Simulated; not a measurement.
# EuCuBi: the cost of one run

Program: an electronic-structure code. Level of theory: DFT PBE+U (U_eff = 6 eV on Eu 4f), scalar-relativistic, plane waves, PAW. These are calculated values, not measurements.

These runs use a low cutoff (300 eV) and a coarse mesh on purpose, to show what cheap settings give: their numbers aren't properties of the material.

## Step 1: The starting structure

Symmetry: P6_3/mmc, No. 194, hexagonal system. The conventional cell has a = 4.668 Å, b = 4.668 Å, c = 8.587 Å, α = 90.00°, β = 90.00°, γ = 120.00°. Around Eu (site symmetry -3m) lie 6 Cu at 3.45 Å and 6 Bi at 3.45 Å. Cu (site symmetry -6m2) is surrounded by 3 Bi at 2.70 Å. Bi (site symmetry -6m2) has 3 Cu at 2.70 Å as nearest neighbours.

Coordinates:

```
Eu Cu Bi
1.0
     4.66805    0.00000    0.00000
    -2.33403    4.04265    0.00000
     0.00000    0.00000    8.58726
Eu Cu Bi
2 2 2
Direct
  0.00000 0.00000 0.50000
  0.00000 0.00000 0.00000
  0.33333 0.66667 0.75000
  0.66667 0.33333 0.25000
  0.66667 0.33333 0.75000
  0.33333 0.66667 0.25000
```

The moments start at Eu 7.00 μB.

## Step 2: First run, at the start cell

The input, input.yaml:

```yaml
crystal:
  lattice:
    - [4.6680521653, 0.0, 0.0]
    - [-2.3340260827, 4.0426517614, 0.0]
    - [0.0, 0.0, 8.587256]
  atoms:
    - { symbol: Eu, position: [0.0, 0.0, 0.5], spin: 7.0 }
    - { symbol: Eu, position: [0.0, 0.0, 0.0], spin: 7.0 }
    - { symbol: Cu, position: [0.33333333, 0.66666667, 0.75] }
    - { symbol: Cu, position: [0.66666667, 0.33333333, 0.25] }
    - { symbol: Bi, position: [0.66666667, 0.33333333, 0.75] }
    - { symbol: Bi, position: [0.33333333, 0.66666667, 0.25] }
basis:
  ecutwfc: 300
  ecutrho_ratio: 4
kpoints:
  mp_grid: { grid: [4, 4, 2] }
hamiltonian:
  xc: pbe
  hubbard: { sites: [{ species: Eu, l: f, u_eff: 6.0 }] }
scf:
  occupations: { method: gaussian, width: 0.05 }
output:
  forces: true
  stress: true
  eigenvalues: true
  populations: true
  hubbard: { sites: [{ species: Eu, l: f }] }
magnetization:
  spin_polarized: true
```

Launch:

```bash
$ dft run input.yaml --threads 2 --pin off --max-ram 5120MiB --backend cpu --events-out ev --progress --plain --runs-dir out
```

**Question.** How long does this run take on 2 threads of Arm Neoverse V1, shared host, and how much memory does it need?

About 17 s, with a peak of 0.5 GiB.
